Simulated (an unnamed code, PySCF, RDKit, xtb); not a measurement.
**CuBC: a search for the lowest isomer**

Only the formula CuBC is given. Aim: find the structure of lowest free energy at 200 K, then its properties.

The funnel: GFN2-xTB relaxations, single points with a density functional, relaxations at BLYP-D3(BJ)/def2-SVP, harmonic vibrations, and a last energy at a higher level. All values are calculated.

4 further runs of the same task are left out: 4 that didn't finish.

## (1) Drawing up candidates

A program enumerates the bonding patterns with one Lewis structure each (two rings at most, one unusual centre or charged pair), with their diastereomers. O–O, O–halogen and N–halogen bonds and N–N–N chains are not drawn. That gives 3 candidates.

| label | SMILES | spin |
| --- | --- | --- |
| c114 | [B]1=[C+][Cu-]1 | singlet |
| c209 | B#[C][Cu] | singlet |
| c467 | [C+]#[B-][Cu] | singlet |

Candidates are built by distance geometry, with a force field where one applies, in up to four conformers (letters a to d). 2 starts with atoms placed at random are added, to find patterns that the rules miss.

## (2) Cheap relaxation of all starts

All 5 starts are relaxed the same way. One of them, c209a (enumerated, embedded by distance geometry and UFF), in full:

start.xyz

```xyz
3
c209a
C     -1.796343    -1.313459    -0.934075
B     -0.711564    -2.017526    -1.623886
Cu    -3.370368    -0.381454     0.025728
```

Command:

```sh
xtb start.xyz --gfn 2 --opt
```

Standard output:

```text
* xtb version 6.7.1
   ID    Z sym.   atoms
    1    6 C      1
    2    5 B      2
    3   29 Cu     3

           -------------------------------------------------
          |                Calculation Setup                |
           -------------------------------------------------

          program call               : xtb start.xyz --gfn 2 --opt
          coordinate file            : start.xyz
          omp threads                :                     1

           -------------------------------------------------
          |                 G F N 2 - x T B                 |
           -------------------------------------------------

      * Hamiltonian:
        H0-scaling (s, p, d)           1.850000    2.230000    2.230000
        zeta-weighting                 0.500000
      * Dispersion:
        s8                             2.700000
        a1                             0.520000
        a2                             5.000000
        s9                             5.000000
      * Repulsion:
        kExp                           1.500000    1.000000
        rExp                           1.000000
      * Coulomb:
        alpha                          2.000000
        third order                    shell-resolved
        anisotropic                    true
        a3                             3.000000
        a5                             4.000000
        cn-shift                       1.200000
        cn-exp                         4.000000
        max-rad                        5.000000

          ...................................................
          :                      SETUP                      :
          :.................................................:
          :  # basis functions                  18          :
          :  # atomic orbitals                  17          :
          :  # shells                            7          :
          :  # electrons                        18          :
          :  max. iterations                   250          :
          :  Hamiltonian                  GFN2-xTB          :
          :  restarted?                      false          :
          :  GBSA solvation                  false          :
          :  PC potential                    false          :
          :  electronic temp.          300.0000000     K    :
          :  accuracy                    1.0000000          :
          :  -> integral cutoff          0.2500000E+02      :
          :  -> integral neglect         0.1000000E-07      :
          :  -> SCF convergence          0.1000000E-05 Eh   :
          :  -> wf. convergence          0.1000000E-03 e    :
          :  Broyden damping             0.4000000          :
          :  net charge                          0          :
          :  unpaired electrons                  0          :
          ...................................................

[... 7 lines left out ...]
   *** convergence criteria satisfied after 18 iterations ***
[... 28 lines left out ...]
         :: total energy              -6.993680437551 Eh    ::
[... 39 lines left out ...]
          :   energy convergence         0.5000000E-05 Eh   :
          :   grad. convergence          0.1000000E-02 Eh/α :
[... 25 lines left out ...]
 * total energy  :    -6.9936804 Eh     change       -0.5955325E-10 Eh
[... 16 lines left out ...]
 * total energy  :    -7.0290854 Eh     change       -0.3540493E-01 Eh
[... 16 lines left out ...]
 * total energy  :    -7.0311338 Eh     change       -0.2048415E-02 Eh
[... 16 lines left out ...]
 * total energy  :    -7.0313428 Eh     change       -0.2089684E-03 Eh
[... 16 lines left out ...]
 * total energy  :    -7.0313724 Eh     change       -0.2960630E-04 Eh
[... 18 lines left out ...]
 * total energy  :    -7.0313738 Eh     change       -0.1471450E-05 Eh
[... 18 lines left out ...]
 * total energy  :    -7.0313748 Eh     change       -0.1018606E-05 Eh
[... 4 lines left out ...]
   *** GEOMETRY OPTIMIZATION CONVERGED AFTER 7 ITERATIONS ***
[... 2 lines left out ...]
 total energy gain   :        -0.0376944 Eh      -23.6536 kcal/mol
[... 15 lines left out ...]
 final structure:
[... 21 lines left out ...]
          |                Final Singlepoint                |
[... 18 lines left out ...]
          :  -> SCF convergence          0.1000000E-05 Eh   :
          :  -> wf. convergence          0.1000000E-03 e    :
[... 10 lines left out ...]
   *** convergence criteria satisfied after 3 iterations ***
[... 28 lines left out ...]
         :: total energy              -7.031374846407 Eh    ::
[... 26 lines left out ...]
      -------------------------------------------------------------
                  HL-Gap            0.0462813 Eh            1.2594 eV
             Fermi-level           -0.2816354 Eh           -7.6637 eV

     #   Z          covCN         q      C6AA      α(0)
     1   6 C        1.781    -0.334    41.753    10.445
     2   5 B        0.908     0.136    60.048    16.302
     3  29 Cu       0.874     0.197   147.701    27.775

 Mol. C6AA /au·bohr⁶  :        684.656620
 Mol. C8AA /au·bohr⁸  :      37038.864624
 Mol. α(0) /au        :         54.521449

Wiberg/Mayer (AO) data.
largest (>0.10) Wiberg bond orders for each atom

 ---------------------------------------------------------------------------
     #   Z sym  total        # sym  WBO       # sym  WBO       # sym  WBO
 ---------------------------------------------------------------------------
     1   6 C    3.937 --     2 B    2.987     3 Cu   0.950
     2   5 B    3.171 --     1 C    2.987     3 Cu   0.184
     3  29 Cu   1.134 --     1 C    0.950     2 B    0.184
 ---------------------------------------------------------------------------

Topologies differ in total number of bonds
Writing topology from bond orders to xtbtopo.mol

molecular dipole:
                 x           y           z       tot (Debye)
 q only:       -0.275       0.166       0.169
   full:       -0.423       0.253       0.259       1.414
molecular quadrupole (traceless):
                xx          xy          yy          xz          yz          zz
 q only:        3.768      -1.546      -2.070      -1.887      -0.005      -1.698
  q+dip:       10.209      -8.943      -5.426      -9.538       4.079      -4.783
   full:        9.515      -7.903      -5.074      -8.490       3.432      -4.440

           -------------------------------------------------
          |                Geometry Summary                 |
           -------------------------------------------------

      molecular mass/u    :       86.3678039
   center of mass at/Å    :       -2.7328893      -0.7635853      -0.3651346
  moments of inertia/u·Å² :        0.1696976E-03   0.1139508E+03   0.1139510E+03
rotational constants/cm⁻¹ :        0.9933922E+05   0.1479378E+00   0.1479376E+00

 * 2 selected distances

     #   Z          #   Z                                           value/Å
     1   6 C        2   5 B                                       1.3026934 (min)
     1   6 C        3  29 Cu                                      1.8751419 (max)

 * 2 distinct bonds (by element types)

   Z      Z             #   av. dist./Å        max./Å        min./Å
   5 B    6 C           1     1.3026934     1.3026934     1.3026934
   6 C   29 Cu          1     1.8751419     1.8751419     1.8751419

optimized geometry written to: xtbopt.xyz

           -------------------------------------------------
          | TOTAL ENERGY               -7.031374846407 Eh   |
          | GRADIENT NORM               0.000202333218 Eh/α |
          | HOMO-LUMO GAP               1.259378838822 eV   |
           -------------------------------------------------

------------------------------------------------------------------------
------------------------------------------------------------------------
 total:
```

## (3) The minima found

5 of the 5 relaxations converged; 2 ended on a minimum already found. 3 distinct structures remain:

| label | start | SMILES after | spin | energy (kcal/mol) |
| --- | --- | --- | --- | --- |
| c209a | drawn | B#[C][Cu] | singlet | 0.0 |
| c114a | drawn and random | [B]1[C][Cu]1 ‡ | singlet | 6.5 |
| c467a | drawn | [C+]#[B-][Cu] | singlet | 12.8 |

‡ marks the bonded skeleton alone, with all bonds drawn single: no Lewis structure was assigned that passes a check against the bond lengths.

## (4) Single points on the low minima

A choice of the minima (the low ones first, few conformers of a pattern, up to a cap) and the lowest that fell apart get a single point at r2SCAN-D4/def2-SVP on the tight-binding geometry, and one at HF/STO-3G for comparison. The lowest singlets are also tried as triplets at the same geometry (label ending in t). The first, c209a:

input.yaml

```yaml
crystal:
  periodic: [false, false, false]
  atoms:
    - {symbol: C, position_ang: [-1.813883, -1.323400, -0.932707]}
    - {symbol: B, position_ang: [-0.834900, -1.929644, -1.541863]}
    - {symbol: Cu, position_ang: [-3.229492, -0.459395, -0.057663]}
basis:
  gaussian: {orbitals: def2-SVP}
hamiltonian: {xc: r2scan, dispersion: d4}
scf: {lower_state_search: off}
```

Command:

```sh
dft run input.yaml --threads 1 --pin off --max-ram 2610MiB --events-out events.jsonl --progress --plain --runs-dir runs
```

Standard output:

```text
Warning: RAYON_NUM_THREADS=1 ignored (pool sized by the plan → 1); use --threads N
Functional definition: r2SCAN
  name "r2SCAN"
  parameter k0 = 0.174
  parameter k1 = 0.065
  parameter a1 = 4.9479
  exchange = r2scan_x(k0 = k0, k1 = k1, a1 = a1)
  correlation = r2scan_c
these checks for a lower state are left out or cut short: stability, starts, cluster_reference, orbital_swaps, neighbouring_geometries, increment
696 factors; their error is unknown
mean field evaluation 1: about -46319.9802 eV, gradient 8.1e1 eV
mean field evaluation 2: about -46086.9687 eV, gradient 3.4e2 eV
mean field evaluation 4: about -46321.0079 eV, gradient 9.5e1 eV
mean field evaluation 8: about -46333.5304 eV, gradient 2.5e1 eV
mean field evaluation 16: about -46336.9072 eV, gradient 2.4e0 eV
mean field evaluation 32: about -46336.8979 eV, gradient 2.1e-5 eV
mean field -46336.89793360 eV, -1702.8495907824 hartree, gradient 1.6e-6 eV, S^2 0.000000; 0 other end points of the search recorded, 0 dependent functions left out
reference -46336.89795516 eV, -1702.8495915746 hartree; 20, 20 occupied and 39, 39 virtual orbitals, 696 factors
Total energy: -46336.91124952 eV, -1702.8500801334 hartree
Checks for a lower state left out: stability, starts, cluster_reference, orbital_swaps, neighbouring_geometries, increment
```

Wall time 16 s (1 thread of Intel Xeon at 2.50GHz (Skylake/Cascade Lake), shared host).

Relative energies in kcal/mol, each column from its lowest structure that stays in one piece:

| label | SMILES | spin | GFN2-xTB | HF/STO-3G | r2SCAN-D4/def2-SVP |
| --- | --- | --- | --- | --- | --- |
| c114at | [B]1[C][Cu]1 ‡ | triplet | – | – | 0.0 |
| c209at | B#[C][Cu] | triplet | – | – | 1.6 |
| c114a | [B]1[C][Cu]1 ‡ | singlet | 6.5 | 0.0 | 8.7 |
| c467at | [C+]#[B-][Cu] | triplet | – | – | 12.8 |
| c209a | B#[C][Cu] | singlet | 0.0 | 13.1 | 38.3 |
| c467a | [C+]#[B-][Cu] | singlet | 12.8 | 29.7 | 49.9 |

‡ marks the bonded skeleton alone, with all bonds drawn single: no Lewis structure was assigned that passes a check against the bond lengths.

## (5) Results

```
quantity       value
 outcome  no ranking
```

No relaxation at the density-functional level finished. The search gives no answer.
